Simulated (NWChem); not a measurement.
Basis-set convergence for C₂HF₃

```xyz
6

F     -0.7679     1.7245     0.0000
C      0.3096     0.9357     0.0000
C      0.1931    -0.3914     0.0000
F     -0.9446    -1.0488     0.0000
F      1.2354    -1.1982     0.0000
H      1.2784     1.4361     0.0000
```
Charge 0, spin multiplicity 1.

The numbers come from NWChem runs, not from measurements. All single points use one geometry, from B3LYP/def2-SVP, a minimum by its harmonic frequencies.

Quantity: vertical ionisation energy at the level ΔMP2 (Δ: difference of total energies, the cation a doublet at the parent's geometry with its hole in an orbital of symmetry a" (Cs labels); it is the state that the SCF runs reached, from PBE0 orbitals for Hartree-Fock references, and need not be the lowest).

The correlated methods keep 5 core orbitals frozen. The Pople sets run with spherical d functions. The structure started from a generated list of species. No SCF solution was tested for a lower state. Open-shell Hartree-Fock references start from PBE0 orbitals; any time given for them includes that run.

Costs are rough ratios of processor time within this set of runs, SCF included, with STO-3G as 1.

| basis | functions | vertical ionisation energy (eV) | relative cost |
|---|---|---|---|
| STO-3G | 26 | 6.58 | 1 |
| 6-31G* | 72 | 9.93 | under 3 |
| cc-pVDZ | 75 | 10.05 | 5 |
| pcseg-1 | 75 | 10.35 | under 3 |
| 6-31+G* | 92 | 10.33 | 6 |
| def2-SVPD | 117 | 10.50 | 10 |
| aug-cc-pVDZ | 124 | 10.38 | 20 |
| aug-pcseg-1 | 124 | 10.36 | 10 |
| pcseg-2 | 164 | 10.50 | 30 |
| def2-TZVPP | 169 | 10.44 | 30 |

Smallest basis within 0.2 eV of def2-TZVPP, the largest set run: pcseg-1, with 75 functions against 169 and about 10 % of the time (also within reach: 6-31+G*, def2-SVPD, aug-cc-pVDZ, aug-pcseg-1, pcseg-2). def2-TZVPP isn't the basis-set limit itself, and a small set can land close by cancellation.
